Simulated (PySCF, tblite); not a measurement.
# C₃H₉OSeSi radical: geometry, infrared bands and EPR parameters

Aim: predict the infrared bands and EPR parameters of C₃H₉OSeSi radical (`C[C@@H](O)C[SiH2][Se]`).

Programs: tblite 0.8.0 and PySCF 2.14.0, with density-fitted response routines of our own. Each step states its level of theory. These are calculated values for one molecule in the gas phase, unless marked as measured. Atoms are numbered from 0 throughout.

### Step 1. Starting geometry

15 atoms, charge 0, multiplicity 2; geometry from: force field or distance geometry start.

Bonds of the start (Å): C0–C1 1.50, C1–O2 1.39, C1–C3 1.50, C3–Si4 1.88, Si4–Se5 2.26, C0–H6 1.10, C0–H7 1.10, C0–H8 1.11, C1–H9 1.09, O2–H10 0.98, C3–H11 1.14, C3–H12 1.10, Si4–H13 1.47, Si4–H14 1.48.

### Step 2. Optimising the geometry with GFN2-xTB

Job settings and geometry (Å):

```
{"job": {"kind": "relax", "xc": "GFN2-xTB", "basis": "xTB"}, "charge": 0, "multiplicity": 2}
C     -1.993800    -0.358500    -0.090400
C     -0.599800     0.089600    -0.429800
O     -0.519100     1.438800    -0.109800
C      0.445900    -0.639700     0.364100
Si     2.111600     0.039000    -0.174200
Se     2.576800     1.998100     0.844200
H     -2.180600    -0.321600     0.993800
H     -2.238900    -1.352800    -0.503000
H     -2.677700     0.400100    -0.536800
H     -0.458600    -0.041300    -1.501500
H     -0.514100     1.541500     0.860700
H      0.359100    -0.403000     1.472900
H      0.415800    -1.739200     0.272800
H      3.190100    -0.909900     0.148300
H      2.078900     0.267000    -1.633100
```

Started as:

```
$ OMP_NUM_THREADS=1 python probes_run.py task.json out
```

One launch serves the whole session: the jobs run in the order shown.

Standard output:

```text
step      E/eV     max force
  0    -543.60493    1.606
  1    -543.72399    0.584
  2    -543.75548    0.416
  3    -543.77281    0.337
  4    -543.79362    0.275
  5    -543.80211    0.269
  6    -543.80980    0.237
  7    -543.81657    0.188
  8    -543.82281    0.201
  9    -543.82759    0.190
 10    -543.83216    0.202
 11    -543.83718    0.227
 12    -543.84214    0.167
 13    -543.84592    0.139
 14    -543.84831    0.120
 15    -543.85027    0.118
 16    -543.85258    0.142
 17    -543.85496    0.136
 18    -543.85694    0.095
 19    -543.85858    0.103
 20    -543.86037    0.108
 21    -543.86270    0.155
 22    -543.86545    0.145
 23    -543.86809    0.105
 24    -543.87044    0.123
 25    -543.87262    0.128
 26    -543.87451    0.113
 27    -543.87608    0.093
 28    -543.87738    0.090
 29    -543.87858    0.094
 30    -543.87973    0.090
 31    -543.88074    0.074
 32    -543.88160    0.076
 33    -543.88246    0.079
 34    -543.88343    0.094
 35    -543.88445    0.091
 36    -543.88546    0.089
 37    -543.88649    0.085
 38    -543.88766    0.108
 39    -543.88905    0.101
 40    -543.89003    0.069
 41    -543.89071    0.063
 42    -543.89129    0.061
 43    -543.89196    0.073
 44    -543.89269    0.070
 45    -543.89340    0.073
 46    -543.89404    0.060
 47    -543.89461    0.073
 48    -543.89512    0.067
 49    -543.89551    0.038
 50    -543.89582    0.038
 51    -543.89615    0.046
 52    -543.89658    0.056
 53    -543.89708    0.052
 54    -543.89754    0.049
 55    -543.89789    0.049
 56    -543.89819    0.041
 57    -543.89848    0.045
 58    -543.89874    0.037
 59    -543.89894    0.047
 60    -543.89912    0.043
 61    -543.89942    0.057
 62    -543.89995    0.072
 63    -543.90070    0.074
 64    -543.90143    0.051
 65    -543.90189    0.054
 66    -543.90223    0.056
 67    -543.90273    0.071
 68    -543.90363    0.113
 69    -543.90508    0.147
 70    -543.90694    0.147
 71    -543.90891    0.109
 72    -543.91055    0.088
 73    -543.91140    0.080
 74    -543.91179    0.073
 75    -543.91246    0.050
 76    -543.91281    0.041
 77    -543.91324    0.044
 78    -543.91350    0.041
 79    -543.91371    0.032
 80    -543.91379    0.026
 81    -543.91384    0.021
 82    -543.91391    0.020
 83    -543.91400    0.021
 84    -543.91410    0.024
 85    -543.91419    0.022
 86    -543.91425    0.020
 87    -543.91429    0.015
 88    -543.91432    0.012
 89    -543.91435    0.010
```

Step by step: (not every step is listed)

```csv
step,energy from step 0 (eV),largest force (eV/Å)
0,0.0000,1.6065
1,-0.1191,0.5839
2,-0.1506,0.4163
3,-0.1679,0.3371
4,-0.1887,0.2752
5,-0.1972,0.2688
6,-0.2049,0.2375
7,-0.2116,0.1882
8,-0.2179,0.2010
15,-0.2453,0.1182
22,-0.2605,0.1455
29,-0.2737,0.0942
36,-0.2805,0.0886
43,-0.2870,0.0728
50,-0.2909,0.0384
57,-0.2935,0.0446
64,-0.2965,0.0512
71,-0.3040,0.1085
78,-0.3086,0.0414
84,-0.3092,0.0239
85,-0.3093,0.0222
86,-0.3093,0.0203
87,-0.3094,0.0153
88,-0.3094,0.0123
89,-0.3094,0.0103
```

Distances of close pairs at the start and the end, largest changes first:

```
   bond  before (Å)  after (Å)  change (Å)
 C3–H11       1.137      1.092      -0.045
 C3–Si4       1.877      1.913      +0.036
  C0–H8       1.115      1.088      -0.027
  C0–C1       1.503      1.530      +0.026
  C1–C3       1.502      1.526      +0.024
  C1–O2       1.389      1.413      +0.024
Si4–Se5       2.256      2.235      -0.021
  C0–H7       1.104      1.086      -0.018
```

The end geometry stands in the next job.

### Step 3. Vibrational analysis with GFN2-xTB

Job settings and geometry (Å):

```
{"job": {"kind": "ir", "xc": "GFN2-xTB", "basis": "xTB"}, "charge": 0, "multiplicity": 2}
C     -2.008709    -0.310456    -0.015307
C     -0.613267     0.212657    -0.359730
O     -0.465229     1.547613     0.078293
C      0.476019    -0.687498     0.216980
Si     2.222079    -0.023322    -0.195386
Se     2.225737     2.150233     0.325992
H     -2.128610    -0.382081     1.065567
H     -2.157667    -1.295899    -0.447865
H     -2.766301     0.363591    -0.408528
H     -0.502819     0.267146    -1.448541
H     -0.669096     1.594465     1.021463
H      0.352005    -0.749687     1.300240
H      0.358758    -1.693224    -0.181321
H      3.182152    -0.739296     0.641675
H      2.490535    -0.246252    -1.615443
```

Standard output:

```text
mode    cm-1     km/mol
  1      48.7      0.65
  2     102.8      2.00
  3     130.0      0.26
  4     190.8      8.52
  5     217.0      0.22
  6     330.1     12.84
  7     393.1     50.35
  8     399.8     15.46
  9     448.8    143.00
 10     467.5      5.60
 11     485.0     33.06
 12     561.1      1.61
 13     637.7    203.17
 14     738.8     36.52
 15     769.5    207.37
 16     795.5    154.71
 17     893.4     11.22
 18     966.9      1.20
 19    1015.2     57.02
 20    1054.3      0.13
 21    1109.0     39.58
 22    1140.7     37.65
 23    1217.3     30.84
 24    1250.8      4.26
 25    1314.7      5.05
 26    1339.5     34.36
 27    1401.8      2.37
 28    1467.1      0.98
 29    1486.9      1.63
 30    1491.9      5.19
 31    2256.3    350.28
 32    2267.8    201.58
 33    2941.8     17.11
 34    2966.2     43.29
 35    3007.8     24.85
 36    3012.0     36.11
 37    3038.7     20.68
 38    3049.1     23.13
 39    3501.1     24.05
```

Which atoms move in the most intense modes:

```csv
cm⁻¹,km/mol,atoms
393,50.4,"Si4 41 %, H10 23 %, Se5 16 %"
449,143.0,"H10 33 %, H14 19 %, H13 19 %, O2 11 %"
638,203.2,"H14 53 %, H13 35 %"
770,207.4,"H14 48 %, H13 44 %"
796,154.7,"C3 30 %, H12 25 %, H11 22 %"
1015,57.0,"H12 16 %, H6 15 %, H9 12 %, H11 12 %"
2256,350.3,"H14 76 %, H13 20 %"
2268,201.6,"H13 77 %, H14 21 %"
```

### Step 4. EPR parameters: B3LYP/def2-TZVP-core+pcH-1

The job, as its differences from that of step 3:

```diff
@@ -1,2 +1,2 @@
-{"job": {"kind": "ir", "xc": "GFN2-xTB", "basis": "xTB"}, "charge": 0, "multiplicity": 2}
+{"job": {"kind": "epr", "basis": "pcH-1"}, "charge": 0, "multiplicity": 2}
 C     -2.008709    -0.310456    -0.015307
```

Method: UKS B3LYP, def2-TZVP-core on Se, pcH-1 on C H O Si, non-relativistic, mean-field spin-orbit, GIAO.

Standard output:

```text
UKS, coarse grid
  cycle   1  E = -2885.96781795  |g| = 1.52e+00
  cycle   2  E = -2885.78029727  |g| = 9.90e-01
  cycle   3  E = -2885.91696895  |g| = 7.16e-01
  cycle   4  E = -2886.08944631  |g| = 8.65e-02
  cycle   5  E = -2886.09083307  |g| = 4.59e-02
  cycle   6  E = -2886.09165931  |g| = 9.12e-03
  cycle   7  E = -2886.09170884  |g| = 3.39e-03
  cycle   8  E = -2886.09171726  |g| = 1.80e-03
  cycle   9  E = -2886.09171942  |g| = 7.89e-04
UKS, final grid
  cycle   1  E = -2886.09173029  |g| = 9.57e-04
  cycle   2  E = -2886.09173001  |g| = 1.70e-03
  cycle   3  E = -2886.09173109  |g| = 1.91e-04
  cycle   4  E = -2886.09173126  |g| = 1.55e-04
  cycle   5  E = -2886.09173154  |g| = 7.56e-05
  cycle   6  E = -2886.09173159  |g| = 3.61e-05
  cycle   7  E = -2886.09173159  |g| = 1.33e-05
E = -2886.09173159 Eh   <S^2> = 0.7529 (exact 0.7500)
g shifts (ppm)      1          2          3
  rmc          -256       -256       -256
  gc            -34         77         73
  oz_so         115     104494     565171
  total        -169     104315     564995
hyperfine (MHz)  atom isotope    a_iso     a_fc   dipolar eigenvalues
    0   13C      12.36      12.36     -1.05     -1.05      2.10
    1   13C      -4.44      -4.44     -1.17     -0.87      2.04
    2   17O     -62.78     -62.78    -33.33     16.58     16.75
    3   13C       7.22       7.22     -3.80     -2.87      6.68
    4  29Si      26.48      26.48     -1.44      0.21      1.23
    5  77Se       9.29       9.29   -387.44   -383.48    770.92
    6    1H      -0.23      -0.23     -1.10     -0.79      1.89
    7    1H       2.17       2.17     -0.94     -0.50      1.45
    8    1H      -0.63      -0.63     -1.22     -0.67      1.89
    9    1H      -0.08      -0.08     -1.98     -1.22      3.20
   10    1H      -6.37      -6.37     -9.62     -2.20     11.82
   11    1H      -2.13      -2.13     -1.76     -1.02      2.78
   12    1H       1.56       1.56     -2.32     -0.84      3.16
   13    1H      39.55      39.55     -2.38     -1.28      3.66
   14    1H      -3.25      -3.25     -2.12     -1.57      3.69
```

Run time: 3.4 min. Hardware: 1 thread of Arm Neoverse V1, shared host; peak memory 1.3 GiB.

Principal g values 2.00215, 2.10663, 2.56731; g(iso) = 2.22537, against 2.00232 for a free electron. They are not to be trusted: the run shows a large g shift, which the driver flags as unsure.

Mean a(iso) over the nuclei that a row names, and the largest dipolar term of the row (other rows stand at the frozen geometry):

| nuclei | isotope | a(iso) (MHz) | a(iso) (G, at g = 2.0023) | largest dipolar term (MHz) |
| --- | --- | --- | --- | --- |
| O2 | 17O | -62.8 | -22.4 | -33.3 |
| H13 | 1H | 39.5 | 14.1 | 3.7 |
| Si4 | 29Si | 26.5 | 9.4 | -1.4 |
| C0 | 13C | 12.4 | 4.4 | 2.1 |
| Se5 | 77Se | 9.3 | 3.3 | 770.9 |
| C3 | 13C | 7.2 | 2.6 | 6.7 |
| H10 | 1H | -6.4 | -2.3 | 11.8 |
| C1 | 13C | -4.4 | -1.6 | 2.0 |
| H14 | 1H | -3.2 | -1.2 | 3.7 |
| H11 | 1H | -2.1 | -0.8 | 2.8 |
| H12 | 1H | 1.6 | 0.6 | 3.2 |
| H6, H7, H8 | 1H | 0.4 | 0.2 | 1.9 |
| H9 | 1H | -0.1 | 0.0 | 3.2 |

Mulliken spin populations:

C0 0.01; C1 0.00; O2 0.08; C3 0.03; Si4 -0.03; Se5 0.90; H6 0.00; H7 0.00; H8 0.00; H9 0.00; H10 0.00; H11 0.00; H12 0.00; H13 0.02; H14 0.00

Orbitals, density, ELF and potential are computed afterwards from the orbital file.

ELF in a plane through or near 6 of the atoms.

Values, 10 rows by 14 columns:
```
0.00 0.00 0.00 0.01 0.01 0.01 0.00 0.00 0.00 0.00 0.00 0.00 0.00 0.00
0.00 0.00 0.12 0.48 0.62 0.47 0.03 0.00 0.00 0.00 0.00 0.00 0.00 0.00
0.00 0.03 0.54 0.77 0.33 0.75 0.06 0.21 0.18 0.01 0.00 0.00 0.00 0.00
0.00 0.04 0.52 0.47 0.66 0.46 0.36 0.47 0.78 0.04 0.10 0.05 0.00 0.00
0.00 0.00 0.08 0.61 0.72 0.52 0.05 0.64 0.39 0.40 0.93 0.79 0.02 0.00
0.00 0.02 0.33 0.43 0.80 0.38 0.65 0.93 0.82 0.75 0.57 0.22 0.01 0.00
0.00 0.02 0.43 0.68 0.27 0.59 0.81 0.69 0.09 0.98 0.92 0.12 0.00 0.00
0.00 0.00 0.04 0.07 0.03 0.05 0.98 0.98 0.01 0.88 0.86 0.06 0.00 0.00
0.00 0.00 0.00 0.00 0.00 0.00 0.11 0.09 0.00 0.00 0.00 0.00 0.00 0.00
0.00 0.00 0.00 0.00 0.00 0.00 0.00 0.00 0.00 0.00 0.00 0.00 0.00 0.00
```
The map spans 11.4 Å across and 9.3 Å up, centred on the molecule. Atoms in the plane (x, y in Å): C0 (2.0, -0.2), O2 (0.4, 1.6), Si4 (-2.2, -0.2), Se5 (-2.3, 2.1), H7 (2.2, -1.3), H12 (-0.3, -1.7).

On the surface of density 0.002 e/bohr³ the electrostatic potential runs from -1.19 V near O2 to 2.18 V near H10.

The spin density lies nearest to Se5 80 %; O2 10 %.

### Step 5. What came out

| quantity | value |
| --- | --- |
| strongest single infrared mode (GFN2-xTB) | 2256 cm⁻¹, 350 km/mol |
| zero-point energy (GFN2-xTB) | 71.3 kcal/mol |
| g(iso) (B3LYP) | 2.22537 |
| ⟨S²⟩ | 0.753 (exact 0.75) |
| largest a(iso) (averaged by class) | 17O on O2, -62.8 MHz |
| surface potential, least and greatest | -1.19 V and 2.18 V |
| property runs in this session | 1, of which 0 failed and 1 gave unsound results |

Relaxing lowered the energy by 0.309 eV in 89 steps; the close pair that moved most is C3–H11, from 1.137 to 1.092 Å. No mode is imaginary among the 39: a minimum at this level. The strongest single mode, at 2256 cm⁻¹, moves mainly H14. Unscaled tight-binding wavenumbers are off by several per cent, some by more. Its intensities can rank the bands wrongly. Se5 carries the largest spin population, 0.90 e. The isotropic g lies 223.0 ppt above the free-electron value. These values are not to be trusted: the run shows a large g shift, which the driver flags as unsure. The hyperfine terms hold no scalar relativity, which the heavier nuclei need.
